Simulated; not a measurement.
# YS4: one candidate of a structure search, part 3 of 3

Where does this trial cell of YS4 go when cell and atoms are let free?

DFT PBE, scalar-relativistic, plane waves, PAW.

## (4) Relaxation on the finer mesh

The end of the coarse run is made exact in the group found at a tolerance of 0.06 Å and reduced to its primitive cell.

Input file input.yaml:

```yaml
crystal:
  lattice:
    - [3.9608766781, 0.0, 0.0]
    - [0.0, 5.6298077769, 0.0]
    - [-0.1558388897, 0.0, 6.6464633057]
  atoms:
    - { symbol: "Y", position: [0.0, 0.0, 0.5] }
    - { symbol: S, position: [0.4906557659, 0.8162814777, 0.2476161639] }
    - { symbol: S, position: [0.5093442341, 0.1837185223, 0.7523838361] }
    - { symbol: S, position: [0.4906557659, 0.1837185223, 0.2476161639] }
    - { symbol: S, position: [0.5093442341, 0.8162814777, 0.7523838361] }
basis:
  ecutwfc: 420
kpoints:
  mp_grid: { grid: [10, 8, 6] }
hamiltonian:
  xc: pbe
scf:
  occupations: { method: gaussian, width: 0.1 }
output:
  forces: true
  stress: true
  eigenvalues: true
relax:
  adjacent_minimum: "off"
  f_tol: 0.01
  max_steps: 80
  cell: { stress_tol: 0.05 }
```

Command:

```console
dft run input.yaml --threads 1 --pin off --max-ram 2560MiB --backend cpu --events-out ev --progress --plain --runs-dir out
```

The program printed:

```text
Warning: RAYON_NUM_THREADS=1 ignored (pool sized by the plan → 1); use --threads N
Engine: dft, aarch64-unknown-linux-gnu
Pseudopotentials: kind: paw
Pseudopotential: Y, paw, valence charge 11, recommended cutoff 420 eV (normal), Y.paw
Pseudopotential: S, paw, valence charge 6, recommended cutoff 420 eV (normal), S.paw
Functional definition: PBE
  parameter kappa = 0.804
  parameter beta = 0.06672455060314922
  exchange = pbe_x(kappa = kappa, mu = beta*pi^2/3)
  correlation = pbe_c(beta = beta)
Crystal: 5 atoms, lattice volume = 148.209 Å³
Basis set: ecut = 420 eV, 2895 PW (Γ), exchange–correlation on 54×80×90 points (8 copies of the dense FFT grid, shifted against one another)
Bands: 23, of which v1, the nominal top of the filled ones, is band 18 counted from 1 (17 counted from 0)
Symmetry: 4 space group operations
Space group: P2/m (ITA 10), of the structure as read, at distance tolerance 5.3e-5 Å
k-points: 160 of 480
Non-local potential: Y, projectors of the file, l = 0: 3, l = 1: 2, l = 2: 2, l = 3: 1
Non-local potential: S, projectors of the file, l = 0: 2, l = 1: 2, l = 2: 2
PAW form: soft (Blöchl's): semilocal exchange-correlation on the pseudo side does not see the compensation charge
PAW one-centre angular grid: Y, 590 points (default); XC on 64 Gauss nodes
PAW one-centre angular grid: S, 110 points (default); XC on 64 Gauss nodes
Initial density: superposition of atomic densities (neutral atoms: chi_scale 0, normalization atom), corrected by the library's trained network
Initial wavefunctions: pseudopotential atomic-orbital guess
Functional: x = pbe(κ = 0.804, μ = 0.2195149727645171), c = pbe(β = 0.06672455060314922)
SCF iter   1: F=—  HF=-7461.106859 eV  |F-HF|=—  |Δ(HF+E_count)|=         —  Δρ=4.67e-3  dr2=2.82e-2  ethr=1.77e-3  ⟨swp⟩=5.8  Hψ=17911  notcnv=0
preconditioner: auto → Kerker (q_TF=auto, 2.145 Å⁻¹)  [metal: Δε(μ)=0.038 eV  Ē_g=8.745 eV  σ=0.100 eV  W_gap=0.21  n_scr=24 (ndim 8)  ℏωp=15.8 eV  f_vac=0.139  D(μ)=0.60/eV (n_scr^D=0)]
SCF iter   2: F=—  HF=-7461.102665 eV  |F-HF|=—  |Δ(HF+E_count)|=   4.19e-3  Δρ=2.62e-3  dr2=1.04e-2  ethr=8.07e-5  ⟨swp⟩=1.1  Hψ=4988  notcnv=0  defer=1
SCF iter   3: F=—  HF=-7461.101906 eV  |F-HF|=—  |Δ(HF+E_count)|=   7.60e-4  Δρ=4.03e-4  dr2=6.92e-4  ethr=2.96e-5  ⟨swp⟩=2.8  Hψ=6361  notcnv=0  defer=1
SCF iter   4: F=—  HF=-7461.101956 eV  |F-HF|=—  |Δ(HF+E_count)|=   5.02e-5  Δρ=1.70e-4  dr2=1.50e-4  ethr=1.98e-6  ⟨swp⟩=2.6  Hψ=5140  notcnv=0  defer=1
SCF iter   5: F=—  HF=-7461.101983 eV  |F-HF|=—  |Δ(HF+E_count)|=   2.69e-5  Δρ=6.39e-5  dr2=1.90e-5  ethr=4.29e-7  ⟨swp⟩=2.2  Hψ=4961  notcnv=0  defer=1
SCF iter   6: F=—  HF=-7461.101854 eV  |F-HF|=—  |Δ(HF+E_count)|=   1.28e-4  Δρ=2.37e-5  dr2=2.57e-6  ethr=5.43e-8  ⟨swp⟩=2.1  Hψ=5038  notcnv=0  defer=1
SCF iter   7: F=—  HF=-7461.101858 eV  |F-HF|=—  |Δ(HF+E_count)|=   3.43e-6  Δρ=8.21e-6  dr2=1.78e-7  ethr=7.34e-9  ⟨swp⟩=2.0  Hψ=5120  notcnv=0  defer=1
SCF iter   8: F=-7461.101858 eV  HF=-7461.101858 eV  |F-HF|=3.09e-8  |Δ(HF+E_count)|=   4.13e-7  Δρ=2.20e-6  dr2=1.39e-8  ethr=2.86e-10  ⟨swp⟩=9.8  Hψ=17012  notcnv=0
SCF 1 converged in 8 iterations: F = -7461.101858 eV  dr2 = 1.39e-8
relax step   1: F+E_penalty+E_count = -7461.10185826 eV  Δ(F+E_penalty+E_count) = +0.000e0 eV  max|allowed force component| = 5.355e-2 eV/Å  Δτ_max = 0.0000 Å  P = -0.018 GPa  Ω = 148.209 Å³  (8 SCF iters, dr2 threshold 1.00e-7 eV, accepted)
Crystal: 5 atoms, lattice volume = 145.729 Å³
Basis set: ecut = 420 eV, 2869 PW (Γ), exchange–correlation on 54×80×90 points (8 copies of the dense FFT grid, shifted against one another)
Initial density: handed on by an earlier stage of this run
Initial wavefunctions: those handed on with the density
iter 1 solved again at ethr=6.59e-5 eV; its pass at ethr=3.10e-3 eV (dr2=2.31e-2 eV) is discarded
SCF iter   1: F=—  HF=-7461.091370 eV  |F-HF|=—  |Δ(HF+E_count)|=         —  Δρ=4.05e-3  dr2=2.35e-2  ethr=6.59e-5  ⟨swp⟩=1.5  Hψ=22097  notcnv=0
preconditioner: auto → Resta (q_TF=auto, 2.151 Å⁻¹)  ε∞=4.3  [insulator: Δε(μ)=0.111 eV  Ē_g=8.767 eV  σ=0.100 eV  W_gap=0.57  n_scr=20 (ndim 8)  ℏωp=16.0 eV  f_vac=0.132  D(μ)=0.21/eV (n_scr^D=0)  ε∞_Penn≈4.3]
SCF iter   2: F=—  HF=-7461.087392 eV  |F-HF|=—  |Δ(HF+E_count)|=   3.98e-3  Δρ=2.06e-3  dr2=4.99e-3  ethr=6.59e-5  ⟨swp⟩=2.6  Hψ=5231  notcnv=0
SCF iter   3: F=—  HF=-7461.087136 eV  |F-HF|=—  |Δ(HF+E_count)|=   2.56e-4  Δρ=4.23e-4  dr2=3.96e-4  ethr=1.43e-5  ⟨swp⟩=2.5  Hψ=5804  notcnv=0
SCF iter   4: F=—  HF=-7461.087262 eV  |F-HF|=—  |Δ(HF+E_count)|=   1.26e-4  Δρ=1.13e-4  dr2=3.86e-5  ethr=1.13e-6  ⟨swp⟩=2.0  Hψ=5125  notcnv=0
SCF iter   5: F=—  HF=-7461.086949 eV  |F-HF|=—  |Δ(HF+E_count)|=   3.13e-4  Δρ=4.03e-5  dr2=5.49e-6  ethr=1.10e-7  ⟨swp⟩=2.0  Hψ=5266  notcnv=0
SCF iter   6: F=-7461.086954 eV  HF=-7461.086954 eV  |F-HF|=3.65e-7  |Δ(HF+E_count)|=   5.43e-6  Δρ=8.51e-6  dr2=2.24e-7  ethr=9.61e-10  ⟨swp⟩=5.2  Hψ=18058  notcnv=0
SCF 2 converged in 6 iterations: F = -7461.086954 eV  dr2 = 2.24e-7
relax step   2: F+E_penalty+E_count = -7461.08695439 eV  Δ(F+E_penalty+E_count) = +1.490e-2 eV  max|allowed force component| = 2.509e-1 eV/Å  Δτ_max = 0.0798 Å  P = -0.196 GPa  Ω = 145.729 Å³  energy of the carried Pulay correction = +4.902e-5 eV  (6 SCF iters, dr2 threshold 3.36e-7 eV, rejected (line search))
Crystal: 5 atoms, lattice volume = 148.083 Å³
Basis set: ecut = 420 eV, 2897 PW (Γ), exchange–correlation on 54×80×90 points (8 copies of the dense FFT grid, shifted against one another)
iter 1 solved again at ethr=3.51e-5 eV; its pass at ethr=3.10e-3 eV (dr2=1.23e-2 eV) is discarded
SCF iter   1: F=—  HF=-7461.111592 eV  |F-HF|=—  |Δ(HF+E_count)|=         —  Δρ=2.71e-3  dr2=1.22e-2  ethr=3.51e-5  ⟨swp⟩=1.2  Hψ=21835  notcnv=0
preconditioner: auto → Kerker (q_TF=auto, 2.145 Å⁻¹)  [metal: Δε(μ)=0.052 eV  Ē_g=8.752 eV  σ=0.100 eV  W_gap=0.28  n_scr=24 (ndim 8)  ℏωp=15.9 eV  f_vac=0.145  D(μ)=0.38/eV (n_scr^D=0)]
SCF iter   2: F=—  HF=-7461.109893 eV  |F-HF|=—  |Δ(HF+E_count)|=   1.70e-3  Δρ=1.50e-3  dr2=4.39e-3  ethr=3.48e-5  ⟨swp⟩=1.0  Hψ=3680  notcnv=0
SCF iter   3: F=—  HF=-7461.109218 eV  |F-HF|=—  |Δ(HF+E_count)|=   6.74e-4  Δρ=2.95e-4  dr2=4.52e-4  ethr=1.25e-5  ⟨swp⟩=2.0  Hψ=4977  notcnv=0
SCF iter   4: F=—  HF=-7461.109264 eV  |F-HF|=—  |Δ(HF+E_count)|=   4.52e-5  Δρ=1.20e-4  dr2=7.58e-5  ethr=1.29e-6  ⟨swp⟩=2.3  Hψ=5124  notcnv=0
SCF iter   5: F=—  HF=-7461.109248 eV  |F-HF|=—  |Δ(HF+E_count)|=   1.55e-5  Δρ=4.47e-5  dr2=1.12e-5  ethr=2.16e-7  ⟨swp⟩=2.0  Hψ=5157  notcnv=0
SCF iter   6: F=—  HF=-7461.109252 eV  |F-HF|=—  |Δ(HF+E_count)|=   4.13e-6  Δρ=2.15e-5  dr2=2.57e-6  ethr=3.19e-8  ⟨swp⟩=2.3  Hψ=5116  notcnv=0
SCF iter   7: F=—  HF=-7461.109255 eV  |F-HF|=—  |Δ(HF+E_count)|=   2.47e-6  Δρ=7.06e-6  dr2=1.30e-7  ethr=7.35e-9  ⟨swp⟩=2.0  Hψ=5260  notcnv=0
SCF iter   8: F=—  HF=-7461.109255 eV  |F-HF|=—  |Δ(HF+E_count)|=   5.08e-7  Δρ=2.00e-6  dr2=1.45e-8  ethr=3.71e-10  ⟨swp⟩=2.0  Hψ=5453  notcnv=0
SCF iter   9: F=—  HF=-7461.109255 eV  |F-HF|=—  |Δ(HF+E_count)|=   4.84e-8  Δρ=6.39e-7  dr2=2.22e-9  ethr=4.13e-11  ⟨swp⟩=2.0  Hψ=5652  notcnv=0
SCF iter  10: F=—  HF=-7461.109255 eV  |F-HF|=—  |Δ(HF+E_count)|=   2.20e-9  Δρ=2.23e-7  dr2=2.78e-10  ethr=6.34e-12  ⟨swp⟩=2.0  Hψ=5299  notcnv=0
SCF iter  11: F=-7461.109255 eV  HF=-7461.109255 eV  |F-HF|=4.09e-11  |Δ(HF+E_count)|=  2.44e-10  Δρ=8.26e-8  dr2=2.80e-11  ethr=1.00e-12  ⟨swp⟩=5.2  Hψ=13477  notcnv=0
the search or the solves at the SCF's close seem to have found levels that the self-consistency loop had missed (the run counts 1). By its estimate they hold under 1e-12 electrons; where the run keeps them, the occupations were computed again with them
SCF 3 converged in 11 iterations: F = -7461.109255 eV  dr2 = 2.80e-11
relax step   3: F+E_penalty+E_count = -7461.10925527 eV  Δ(F+E_penalty+E_count) = -7.397e-3 eV  max|allowed force component| = 9.006e-3 eV/Å  Δτ_max = 0.0253 Å  P = -0.040 GPa  Ω = 148.083 Å³  energy of the carried Pulay correction = +2.486e-6 eV  (11 SCF iters, accepted)
[... 11 lines left out ...]
relax step   4: F+E_penalty+E_count = -7461.11240436 eV  Δ(F+E_penalty+E_count) = -3.149e-3 eV  max|allowed force component| = 9.051e-3 eV/Å  Δτ_max = 0.0153 Å  P = +0.074 GPa  Ω = 149.415 Å³  energy of the carried Pulay correction = -2.353e-5 eV  (6 SCF iters, dr2 threshold 2.16e-7 eV, accepted)
[... 11 lines left out ...]
relax step   5: F+E_penalty+E_count = -7461.11459515 eV  Δ(F+E_penalty+E_count) = -2.191e-3 eV  max|allowed force component| = 5.344e-2 eV/Å  Δτ_max = 0.0186 Å  P = -0.053 GPa  Ω = 152.184 Å³  energy of the carried Pulay correction = -7.687e-5 eV  (6 SCF iters, dr2 threshold 1.11e-7 eV, accepted)
[... 11 lines left out ...]
relax step   6: F+E_penalty+E_count = -7461.11536756 eV  Δ(F+E_penalty+E_count) = -7.724e-4 eV  max|allowed force component| = 2.074e-2 eV/Å  Δτ_max = 0.0134 Å  P = +0.004 GPa  Ω = 153.846 Å³  energy of the carried Pulay correction = -1.084e-4 eV  (6 SCF iters, dr2 threshold 1.79e-7 eV, accepted)
[... 11 lines left out ...]
relax step   7: F+E_penalty+E_count = -7461.11571816 eV  Δ(F+E_penalty+E_count) = -3.506e-4 eV  max|allowed force component| = 7.640e-4 eV/Å  Δτ_max = 0.0071 Å  P = +0.002 GPa  Ω = 154.811 Å³  energy of the carried Pulay correction = -1.266e-4 eV  (6 SCF iters, dr2 threshold 4.85e-8 eV, accepted)
[... 14 lines left out ...]
relax step   8: F+E_penalty+E_count = -7461.11583107 eV  Δ(F+E_penalty+E_count) = -1.129e-4 eV  max|allowed force component| = 6.829e-3 eV/Å  Δτ_max = 0.0097 Å  P = +0.012 GPa  Ω = 156.109 Å³  energy of the carried Pulay correction = -1.508e-4 eV  (9 SCF iters, accepted)
Basis set: ecut = 420 eV, 3041 PW (Γ), exchange–correlation on 54×90×90 points (8 copies of the dense FFT grid, shifted against one another)
Initial wavefunctions: pseudopotential atomic-orbital guess (no wavefunctions were taken with the density)
iter 1 solved again at ethr=2.48e-7 eV; its pass at ethr=3.10e-3 eV (dr2=8.67e-5 eV) is discarded
SCF iter   1: F=—  HF=-7461.116148 eV  |F-HF|=—  |Δ(HF+E_count)|=         —  Δρ=4.58e-5  dr2=2.97e-7  ethr=2.48e-7  ⟨swp⟩=3.2  Hψ=28923  notcnv=0
preconditioner: auto → Resta (q_TF=auto, 2.126 Å⁻¹)  ε∞=4.1  [insulator: Δε(μ)=0.193 eV  Ē_g=8.733 eV  σ=0.100 eV  W_gap=0.83  n_scr=22 (ndim 8)  ℏωp=15.4 eV  f_vac=0.182  D(μ)=0.13/eV (n_scr^D=0)  ε∞_Penn≈4.1]
SCF iter   2: F=—  HF=-7461.116257 eV  |F-HF|=—  |Δ(HF+E_count)|=   1.09e-4  Δρ=2.36e-5  dr2=7.98e-8  ethr=8.48e-10  ⟨swp⟩=2.3  Hψ=6167  notcnv=0
SCF iter   3: F=—  HF=-7461.116262 eV  |F-HF|=—  |Δ(HF+E_count)|=   4.48e-6  Δρ=1.85e-6  dr2=5.72e-9  ethr=2.28e-10  ⟨swp⟩=2.0  Hψ=5838  notcnv=0
SCF iter   4: F=—  HF=-7461.116262 eV  |F-HF|=—  |Δ(HF+E_count)|=   2.18e-9  Δρ=6.06e-7  dr2=4.66e-10  ethr=1.64e-11  ⟨swp⟩=2.0  Hψ=5088  notcnv=0
SCF iter   5: F=-7461.116262 eV  HF=-7461.116262 eV  |F-HF|=1.11e-10  |Δ(HF+E_count)|=  4.87e-10  Δρ=1.42e-7  dr2=1.73e-11  ethr=1.00e-12  ⟨swp⟩=4.1  Hψ=15964  notcnv=0
SCF 9 converged in 5 iterations: F = -7461.116262 eV  dr2 = 1.73e-11
relax step   9: F+E_penalty+E_count = -7461.11626154 eV  Δ(F+E_penalty+E_count) = -4.305e-4 eV  max|allowed force component| = 6.105e-3 eV/Å  Δτ_max = 0.0000 Å  P = +0.016 GPa  Ω = 156.109 Å³  stress off target by 4.41e-2 GPa  SCF on the basis re-selected at this cell (its energy is not comparable with the rows above)  (5 SCF iters)
basis re-selected at this cell: Δ(F+E_penalty+E_count) = -4.305e-4 eV, ΔP = +0.005 GPa vs the last step (what re-selecting the basis moved, of the pressure what is left beyond the Pulay correction that the steps carried, after the strain that the cell walked since its last selection, with what the two solves' SCF thresholds leave and, on support functions, any second-order correction that the steps lacked; it is no measure of the basis error at this ecutwfc). The dense FFT grid was sized anew with the basis: this SCF ran on 27×45×45 points, the steps before it on 27×40×45, so part of this shift can come from that change (see relax.cell in the input reference). This SCF's stress stands 4.41e-2 GPa from its target on what of the cell is left free (relax.cell.stress_tol is 5.00e-2 GPa) and its largest allowed force component is 6.10e-3 eV/Å (relax.f_tol is 1.00e-2 eV/Å): within both
SCF converged after 5 iterations
Free energy (F): -7461.116262 eV
Harris-Foulkes:  -7461.116262 eV  (|F-HF|=1.11e-10)
Internal energy: -7461.115603 eV  (E = F + TS)
E sigma→0 (E₀):  -7461.115932 eV
Entropy (-TS):   -0.000659 eV (-0.132 meV/atom)
Fermi energy:    3.626138 eV
--- Per-component energies (eV) ---
  E_band       = -257.334758
  E_kinetic    = 730.155162
  E_local      = -2005.234283  (includes V_loc(G=0)·N_el)
  E_nonlocal   = 164.383145
  E_hartree    = 736.833210
  E_xc         = -560.946110
  E_vxc        = -547.442264  (∫ρ·V_xc dr)
  E_paw        = -5226.308484  (= ΣΔE_a)
  E_vpaw       = -72.862983  (= ΣTr[D̂ρ^β])
  E_aug_tail   = 0.000010  (compensation charges beyond the density's cutoff)
  E_ewald      = -1299.998253
  E_smearing   = -0.000659  (= −TS)
  E_closure    = 0.000000  (closes the sum)
  Σ components = -7461.116262   (vs F -7461.116262, Δ=0.00e0)
--- Forces (eV/Å), atoms counted from 1 ---
  atom   1  Y     -0.00000000     0.00000000    -0.00000000
  atom   2  S      0.00017986    -0.00610482    -0.00059051
  atom   3  S     -0.00017986     0.00610482     0.00059051
  atom   4  S      0.00017986     0.00610482    -0.00059051
  atom   5  S     -0.00017986    -0.00610482     0.00059051
  max |Σ_I F_I| component: 1.08e-19 eV/Å
--- Stress (GPa, compression-positive) ---
        0.001603      -0.000000      -0.002204
       -0.000000       0.044108      -0.000000
       -0.002204      -0.000000       0.003613
  P = ⅓ Tr σ = 0.0164 GPa (0.164 kbar)
--- Band table (eV; the first three rows and the last of 160) ---
  k-point 0: bands = ["-39.0081", "-19.1355", "-19.0189", "-18.9894", "-11.8105", "-10.9674", "-7.2931", "-6.7540", "-2.1201", "-1.7217", "-0.9680", "-0.2997", "0.3647", "1.4098", "1.7606", "2.3118", "3.5268", "4.0337", "5.0815", "6.2098", "6.8313", "6.8861", "7.6080"]
  k-point 1: bands = ["-39.0081", "-19.1358", "-19.0189", "-18.9894", "-11.7666", "-11.0251", "-7.2639", "-6.7928", "-1.9462", "-1.6828", "-1.0131", "-0.3548", "0.4379", "1.3629", "1.5604", "2.3402", "3.4726", "3.8342", "5.2016", "6.2758", "6.6997", "6.9795", "7.9361"]
  k-point 2: bands = ["-39.0081", "-19.1364", "-19.0189", "-18.9894", "-11.6504", "-11.1686", "-7.1845", "-6.8910", "-1.5913", "-1.4991", "-1.0773", "-0.4422", "0.5121", "0.5622", "1.9774", "2.4050", "3.3165", "3.3581", "5.4003", "6.4032", "6.5537", "7.0798", "8.0798"]
  k-point 159: bands = ["-38.9998", "-19.2350", "-19.0631", "-18.9924", "-11.4525", "-11.0186", "-7.1508", "-7.0213", "-1.1647", "-0.9309", "-0.6971", "-0.5596", "-0.1664", "0.2913", "1.1998", "1.9806", "1.9810", "2.7239", "5.5713", "5.7983", "6.0676", "7.3311", "8.0846"]
--- Relaxed structure (8 steps of the walk, 7 accepted, 1 SCFs on fresh bases) ---
  F+E_penalty+E_count = -7461.11626154 eV   max|allowed force component| = 6.105e-3 eV/Å   (the final SCF, on the basis selected at the relaxed cell)
  cell:  # Å, volume = 156.1089 Å³
    - [3.9596532338670283, 1.0560973502235767e-17, 0.047562396329338785]
    - [1.501088157661157e-17, 6.009895789216304, -1.6082508863352603e-17]
    - [-0.07597970502154158, -1.940227596941729e-17, 6.559083222873992]
  atoms:
    - { symbol: Y, position: [0.0, 1.925929944387236e-34, 0.4999999999999999] }
    - { symbol: S, position: [0.5001382590117598, 0.8279476478127396, 0.2439765570794878] }
    - { symbol: S, position: [0.4998617409882401, 0.17205235218726037, 0.7560234429205119] }
    - { symbol: S, position: [0.5001382590117598, 0.17205235218726037, 0.24397655707948776] }
    - { symbol: S, position: [0.4998617409882401, 0.8279476478127396, 0.7560234429205119] }
```

Run time: 12 min. Hardware: 1 thread of Arm Neoverse N1, shared host; peak memory 0.69 GiB.

The steps of the relaxation:

| step | energy from step 1 (eV/cell) | largest force component (eV/Å) | pressure (GPa) | volume (Å³) |
| --- | --- | --- | --- | --- |
| 1 | 0.0000 | 0.0535 | -0.02 | 148.21 |
| 2 | 0.0149 | 0.2509 | -0.20 | 145.73 |
| 3 | -0.0074 | 0.0090 | -0.04 | 148.08 |
| 4 | -0.0105 | 0.0091 | 0.07 | 149.41 |
| 5 | -0.0127 | 0.0534 | -0.05 | 152.18 |
| 6 | -0.0135 | 0.0207 | 0.00 | 153.85 |
| 7 | -0.0139 | 0.0008 | 0.00 | 154.81 |
| 8 | -0.0140 | 0.0068 | 0.01 | 156.11 |
| 9 | -0.0144 | 0.0061 | 0.02 | 156.11 |

Step 1 is the start. Step 9 repeats the geometry before it on a plane-wave basis chosen anew for that cell, so its energy need not be comparable with the rows above. Step 2 was tried and not accepted.

|  | before | after | change |
| --- | --- | --- | --- |
| a (Å) | 3.961 | 3.960 | 0.0 % |
| b (Å) | 5.630 | 6.010 | +6.8 % |
| c (Å) | 6.648 | 6.560 | -1.3 % |
| β (°) | 91.34 | 89.98 | -1.5 % |
| volume (Å³/atom) | 29.64 | 31.22 | +5.3 % |
| shortest distance (Å) | 2.069 | 2.068 | 0.0 % |
| space group (0.01 Å) | P2/m | Pmmm | changed |

The run keeps the 4 symmetry operations of the start, so it could not have lowered the symmetry.

## (5) Changed: ecutwfc 550 eV, xc revpbe

Input file input.yaml:

```yaml
crystal:
  lattice:
    - [3.9596532339, 0.0, 0.0475623963]
    - [0.0, 6.0098957892, 0.0]
    - [-0.075979705, 0.0, 6.5590832229]
  atoms:
    - { symbol: "Y", position: [0.0, 0.0, 0.5] }
    - { symbol: S, position: [0.500138259, 0.8279476478, 0.2439765571] }
    - { symbol: S, position: [0.499861741, 0.1720523522, 0.7560234429] }
    - { symbol: S, position: [0.500138259, 0.1720523522, 0.2439765571] }
    - { symbol: S, position: [0.499861741, 0.8279476478, 0.7560234429] }
basis:
  ecutwfc: "550 eV"
kpoints:
  mp_grid: { grid: [10, 8, 6] }
hamiltonian:
  xc: revpbe
scf:
  occupations: { method: gaussian, width: 0.1 }
output:
  forces: true
  eigenvalues: true
  stress: true
```

Command:

```console
dft run input.yaml --threads 1 --pin off --max-ram 2560MiB --backend cpu --events-out ev --progress --plain --runs-dir out
```

The program printed, cut to the lines that bear on the results:

```text
Warning: RAYON_NUM_THREADS=1 ignored (pool sized by the plan → 1); use --threads N
[...]
[... 3 set-up lines as earlier in the session ...]
Functional definition: revPBE
[...]
Crystal: 5 atoms, lattice volume = 156.109 Å³
[...]
  atom   2  S      0.00045695    -0.07844990    -0.02153370
  atom   3  S     -0.00045695     0.07844990     0.02153370
  atom   4  S      0.00045695     0.07844990    -0.02153370
  atom   5  S     -0.00045695    -0.07844990     0.02153370
[...]
--- Stress (GPa, compression-positive) ---
        1.051746      -0.000000      -0.002927
       -0.000000       0.902385      -0.000000
       -0.002927      -0.000000       1.125001
  P = ⅓ Tr σ = 1.0264 GPa (10.264 kbar)
--- Band table (eV; the first three rows and the last of 160) ---
[... band rows left out ...]
[...]
```

It took 89 s on 1 thread of Arm Neoverse N1, shared host; peak memory 0.84 GiB.

```
    run     ending   energy change  pressure (GPa)  gap (eV)  force (eV/Å)  cycles    time
 step 4  converged               -             0.0      0.00          0.01       -  12 min
variant  converged  not comparable             1.0      0.00          0.08       7    89 s
```

A change of functional puts the total energy on another scale; the pressure goes from 0.0 to 1.0 GPa and the largest force goes from 0.01 to 0.08 eV/Å. The cutoff changed too.

## (6) Summary of results

The summary covers parts 1 to 3. Changes of volume or cell count from the first structure of part 1.

```
                              quantity                                                                      value
symmetry at the end (tolerance 0.05 Å)                                                  space group Pmmm (No. 47)
                     conventional cell  a = 3.960 Å, b = 6.010 Å, c = 6.560 Å, α = 90.00°, β = 90.00°, γ = 90.00°
                                volume                                                              31.22 Å³/atom
              energy over the elements                                                              -0.84 eV/atom
                       gap on the mesh                                                               none (metal)
```

**Reading.** The symmetry goes from space group P2 (No. 3) to space group Pmmm (No. 47) (read at 0.05 Å; 0.001 Å gives P2/m (No. 10)), and the volume per atom grows by 36.4 % from the first guess. It lies below the elements, which doesn't yet make it stable: competing phases were not computed in this session. No finished test with a distortion of lower symmetry is shown, so the end may be a saddle point. The final runs have no spin polarisation, so a magnetic state may lie lower.
